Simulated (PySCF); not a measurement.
# CH9AsSi2 (SMILES C[SiH2][AsH][SiH3]) at 6 levels

Aim: a comparison of 6 runs (HF/STO-3G, HF/def2-SVP, B3LYP/6-31G*, PBE0/def2-SVP, PBE0/def2-TZVP, MP2/def2-SVP) of CH9AsSi2. The job is set up through a Python script.

Program for the calculation: PySCF 2.14.0.

1 further run of the same task is left out (set aside as unsound or not needed).

### 1 The structure to begin with

The species is CH9AsSi2 (13 atoms), meant as a singlet with charge 0. SMILES: `C[SiH2][AsH][SiH3]`. Geometry: a GFN2-xTB relaxation, a rough one for these elements and not checked as a minimum. This is one conformer, not always the lowest.

Bond lengths: C1–Si2 1.903 Å, Si2–As3 2.329 Å, As3–Si4 2.316 Å, C1–H5 1.087 Å, C1–H6 1.085 Å, C1–H7 1.088 Å, Si2–H8 1.475 Å, Si2–H9 1.474 Å, As3–H10 1.507 Å, Si4–H11 1.469 Å, Si4–H12 1.469 Å, Si4–H13 1.469 Å. Some angles: C1–Si2–As3 108.0°, Si2–As3–Si4 97.6°, C1–Si2–H8 108.0°, C1–Si2–H9 108.5°, As3–Si2–H8 115.8°, As3–Si2–H9 109.9°, Si2–C1–H5 110.7°, Si2–C1–H6 111.9°, Si2–C1–H7 111.0°, Si2–As3–H10 93.0°.

### 2 Energy and forces at HF/STO-3G (run 1)

File run.py:

```python
from pyscf import gto, scf

mol = gto.Mole()
mol.atom = '''
C     -1.206949     4.524477    -1.106472
Si    -1.488613     1.015369    -0.368893
As     2.444663    -0.839700    -1.050537
Si     1.629397    -4.662956     0.917972
H     -0.576763     4.812509    -3.040891
H     -2.996633     5.500879    -0.880480
H      0.161383     5.429089     0.131638
H     -2.521121     0.757213     2.206444
H     -3.372764    -0.100250    -2.091965
H      3.566140     0.315395     1.298790
H     -0.082241    -6.165987    -0.667243
H      3.978233    -6.112697     1.221179
H      0.465232    -4.473322     3.430477
'''
mol.spin = 0
mol.basis = 'sto-3g'
mol.unit = 'bohr'
mol.max_memory = 1860
mol.verbose = 4
mol.build()

mf = scf.RHF(mol)
mf.conv_tol = 1e-10
mf.kernel()
if not mf.converged:
    mf = mf.newton().run(mf.mo_coeff, mf.mo_occ)

etot = mf.e_tot
print('E = %.10f Eh' % etot)
grad = mf.nuc_grad_method().kernel()
mf.analyze()
```

On the command line:

```sh
$ OMP_NUM_THREADS=1 python run.py
```

What it wrote:

```text
PySCF version 2.14.0

[... 79 lines left out ...]
Total Energy =                       -2823.198113317515890
[... 4 lines left out ...]
DFT Exchange-Correlation Energy =     -132.006538817834780
[... 6 lines left out ...]
MO #5   energy= -49.3094509542816  occ= 2
[... 4 lines left out ...]
MO #10  energy= -5.96425176966622  occ= 2
[... 4 lines left out ...]
MO #15  energy= -3.9898963140882   occ= 2
[... 4 lines left out ...]
MO #20  energy= -3.98282518116651  occ= 2
[... 4 lines left out ...]
MO #25  energy= -1.08967551097052  occ= 2
[... 4 lines left out ...]
MO #30  energy= -0.521523228527614 occ= 2
[... 4 lines left out ...]
MO #35  energy= -0.401999229435033 occ= 2
[... 4 lines left out ...]
MO #40  energy= 0.358556542975583  occ= 0
[... 4 lines left out ...]
MO #45  energy= 0.56615371961111   occ= 0
[... 4 lines left out ...]
MO #50  energy= 0.768176396554557  occ= 0
[... 27 lines left out ...]
pop of  2 As 4py          0.99262
pop of  2 As 4pz          1.29239
pop of  2 As 3dxy         1.99822
pop of  2 As 3dyz         1.99692
pop of  2 As 3dz^2        1.99790
pop of  2 As 3dxz         1.99788
pop of  2 As 3dx2-y2      1.99823
pop of  3 Si 1s           2.00000
pop of  3 Si 2s           1.99978
pop of  3 Si 3s           1.14136
pop of  3 Si 2px          1.99891
pop of  3 Si 2py          1.99892
pop of  3 Si 2pz          1.99888
pop of  3 Si 3px          0.79983
pop of  3 Si 3py          0.80449
pop of  3 Si 3pz          0.79272
pop of  4 H 1s            0.96911
pop of  5 H 1s            0.96968
pop of  6 H 1s            0.97229
pop of  7 H 1s            1.14376
pop of  8 H 1s            1.14478
pop of  9 H 1s            1.09542
pop of  10 H 1s           1.13966
pop of  11 H 1s           1.13727
pop of  12 H 1s           1.13918
 ** Mulliken atomic charges  **
charge of    0C =     -0.25754
charge of    1Si =      0.51899
charge of    2As =     -0.01539
charge of    3Si =      0.46510
charge of    4H =      0.03089
charge of    5H =      0.03032
charge of    6H =      0.02771
charge of    7H =     -0.14376
charge of    8H =     -0.14478
charge of    9H =     -0.09542
charge of   10H =     -0.13966
charge of   11H =     -0.13727
charge of   12H =     -0.13918
Dipole moment(X, Y, Z, Debye): -0.51063,  0.01862,  0.99504
```

Run time: 4.5 s. Hardware: 1 thread of AMD EPYC 7R43 (Zen 3), shared host; peak memory 0.12 GiB.

### 3 Energy and gradient at HF/def2-SVP (run 2)

File run.py:

```python
import pyscf.grad
from pyscf import gto

mol = gto.M(
    atom='''
C     -0.638690     2.394250    -0.585520
Si    -0.787740     0.537310    -0.195210
As     1.293660    -0.444350    -0.555920
Si     0.862240    -2.467530     0.485770
H     -0.305210     2.546670    -1.609170
H     -1.585750     2.910940    -0.465930
H      0.085400     2.872950     0.069660
H     -1.334120     0.400700     1.167600
H     -1.784790    -0.053050    -1.107020
H      1.887120     0.166900     0.687290
H     -0.043520    -3.262900    -0.353090
H      2.105190    -3.234700     0.646220
H      0.246190    -2.367180     1.815330
''',
    verbose=4,
    basis='def2-svp',
    max_memory=1860,
    spin=0,
)

hf = mol.RHF()
hf.conv_tol = 1e-10
hf.kernel()
if not hf.converged:
    hf = hf.newton().run(hf.mo_coeff, hf.mo_occ)

energy = hf.e_tot
print(f'total energy: {energy:.8f} hartree')
grad = hf.Gradients().kernel()
hf.analyze()
```

On the command line:

```sh
$ OMP_NUM_THREADS=1 python run.py
```

What it wrote:

```text
PySCF version 2.14.0

[... 83 lines left out ...]
Total Energy =                       -2854.700745170140181
[... 13 lines left out ...]
MO #7   energy= -50.1292142179686  occ= 2
[... 11 lines left out ...]
MO #19  energy= -4.24330596929104  occ= 2
[... 11 lines left out ...]
MO #31  energy= -0.564615618879743 occ= 2
[... 11 lines left out ...]
MO #43  energy= 0.174875173095197  occ= 0
[... 11 lines left out ...]
MO #55  energy= 0.457782010985251  occ= 0
[... 11 lines left out ...]
MO #67  energy= 0.729133504740422  occ= 0
[... 11 lines left out ...]
MO #79  energy= 0.921475228584802  occ= 0
[... 11 lines left out ...]
MO #91  energy= 1.47576883151052   occ= 0
[... 11 lines left out ...]
MO #103 energy= 2.00148238368651   occ= 0
[... 11 lines left out ...]
MO #115 energy= 2.50178624057436   occ= 0
[... 11 lines left out ...]
MO #127 energy= 3.47556938453828   occ= 0
[... 104 lines left out ...]
pop of  8 H 1s            1.13416
pop of  8 H 2s            0.00262
pop of  8 H 2px           0.00227
pop of  8 H 2py           0.00071
pop of  8 H 2pz           0.00173
pop of  9 H 1s            1.02844
pop of  9 H 2s            0.00389
pop of  9 H 2px           0.00081
pop of  9 H 2py           0.00074
pop of  9 H 2pz           0.00287
pop of  10 H 1s           1.12361
pop of  10 H 2s           0.00266
pop of  10 H 2px          0.00177
pop of  10 H 2py          0.00155
pop of  10 H 2pz          0.00146
pop of  11 H 1s           1.11952
pop of  11 H 2s           0.00271
pop of  11 H 2px          0.00324
pop of  11 H 2py          0.00138
pop of  11 H 2pz          0.00009
pop of  12 H 1s           1.12593
pop of  12 H 2s           0.00294
pop of  12 H 2px          0.00084
pop of  12 H 2py          0.00009
pop of  12 H 2pz          0.00392
 ** Mulliken atomic charges  **
charge of    0C =     -0.49984
charge of    1Si =      0.61085
charge of    2As =     -0.17129
charge of    3Si =      0.48328
charge of    4H =      0.09707
charge of    5H =      0.09878
charge of    6H =      0.09448
charge of    7H =     -0.14335
charge of    8H =     -0.14150
charge of    9H =     -0.03675
charge of   10H =     -0.13106
charge of   11H =     -0.12694
charge of   12H =     -0.13373
Dipole moment(X, Y, Z, Debye): -0.26182,  0.70826,  0.41338
```

It took 20 s on 1 thread of AMD EPYC 7R43 (Zen 3), shared host; peak memory 0.36 GiB.

Runs 3 to 5 aren't shown in full; the table further down has their settings and results.

### 4 Energy and forces at MP2/def2-SVP (run 6)

File calc.py:

```python
from pyscf import gto, scf, mp

mol = gto.Mole()
mol.atom = '''
C   -0.638690   2.394250  -0.585520
Si  -0.787740   0.537310  -0.195210
As   1.293660  -0.444350  -0.555920
Si   0.862240  -2.467530   0.485770
H   -0.305210   2.546670  -1.609170
H   -1.585750   2.910940  -0.465930
H    0.085400   2.872950   0.069660
H   -1.334120   0.400700   1.167600
H   -1.784790  -0.053050  -1.107020
H    1.887120   0.166900   0.687290
H   -0.043520  -3.262900  -0.353090
H    2.105190  -3.234700   0.646220
H    0.246190  -2.367180   1.815330
'''
mol.max_memory = 1860
mol.verbose = 4
mol.basis = 'def2-svp'
mol.build()

hf = scf.RHF(mol)
hf.conv_tol = 1e-10
hf.kernel()
if not hf.converged:
    hf = hf.newton().run(hf.mo_coeff, hf.mo_occ)

pt = mp.MP2(hf, frozen=20).run()
e_final = pt.e_tot
print('Final energy', e_final)
grad = pt.nuc_grad_method().kernel()
dip = hf.dip_moment()
pop, q = hf.mulliken_pop()
```

On the command line:

```sh
$ OMP_NUM_THREADS=1 python calc.py
```

What it wrote:

```text
PySCF version 2.14.0

[... 69 lines left out ...]
converged SCF energy = -2854.70074517014
[... 8 lines left out ...]
Final energy -2855.291749728339
[... 8 lines left out ...]
Dipole moment(X, Y, Z, Debye): -0.26182,  0.70826,  0.41338
[... 102 lines left out ...]
pop of  7 H 2pz           0.00861
pop of  8 H 1s            0.75015
pop of  8 H 2s            0.36634
pop of  8 H 2px           0.00524
pop of  8 H 2py           0.00201
pop of  8 H 2pz           0.00408
pop of  9 H 1s            0.70019
pop of  9 H 2s            0.30601
pop of  9 H 2px           0.00374
pop of  9 H 2py           0.00364
pop of  9 H 2pz           0.00988
pop of  10 H 1s           0.74881
pop of  10 H 2s           0.36617
pop of  10 H 2px          0.00416
pop of  10 H 2py          0.00372
pop of  10 H 2pz          0.00355
pop of  11 H 1s           0.74765
pop of  11 H 2s           0.36409
pop of  11 H 2px          0.00716
pop of  11 H 2py          0.00353
pop of  11 H 2pz          0.00078
pop of  12 H 1s           0.74889
pop of  12 H 2s           0.36641
pop of  12 H 2px          0.00230
pop of  12 H 2py          0.00080
pop of  12 H 2pz          0.00845
 ** Mulliken atomic charges  **
charge of    0C =     -0.37799
charge of    1Si =      0.63184
charge of    2As =     -0.33697
charge of    3Si =      0.54810
charge of    4H =      0.06504
charge of    5H =      0.06542
charge of    6H =      0.06060
charge of    7H =     -0.12828
charge of    8H =     -0.12782
charge of    9H =     -0.02346
charge of   10H =     -0.12642
charge of   11H =     -0.12322
charge of   12H =     -0.12686
```

Run time: 40 s. Hardware: 1 thread of AMD EPYC 7R43 (Zen 3), shared host; peak memory 1.9 GiB.

### 5 Overview of the runs

```tsv
run	level	Cartesian functions	integration grid	energy (Eh)	dipole moment (D) of the reference	HOMO energy (eV)	LUMO energy (eV)	wall time
1	HF/STO-3G	no	–	-2823.198113	1.12	-6.88	9.64	4.5 s
2	HF/def2-SVP	no	–	-2854.700745	0.86	-9.65	3.57	20 s
3	B3LYP/6-31G* (Cartesian functions)	yes	5	-2858.161020	0.96	-6.99	0.13	52 s
4	PBE0/def2-SVP	no	5	-2857.336290	0.92	-7.31	0.33	57 s
5	PBE0/def2-TZVP	no	5	-2857.861084	0.91	-7.32	0.03	3.9 min
6	MP2/def2-SVP	no	–	-2855.291750	0.86	-9.65	3.57	40 s
```

### 6 Results

```
                                           quantity           value
                                run 6: total energy  -2855.29175 Eh
        run 6: dipole moment (Hartree–Fock density)          0.86 D
         run 6: HOMO energy (Hartree–Fock orbitals)        -9.65 eV
         run 6: LUMO energy (Hartree–Fock orbitals)         3.57 eV
       run 6: HOMO–LUMO gap (Hartree–Fock orbitals)        13.22 eV
run 6: correlation energy (20 core orbitals frozen)      -591.0 mEh
                    run 6: largest force on an atom      1.074 eV/Å
```

What this shows: Over runs 1, 2, 3, 4, 5 the dipole moment (its size) runs from 0.86 D (HF/def2-SVP) to 1.12 D (HF/STO-3G). Over runs 1, 2, 3, 4, 5 the HOMO–LUMO gap runs from 7.12 eV (B3LYP/6-31G*) to 16.51 eV (HF/STO-3G). The two ends differ in method and basis. Totals of different functionals can't be ranked against each other. In run 1 the basis is minimal, so the values are rough. All runs together took 6.8 min, the longest 3.9 min.
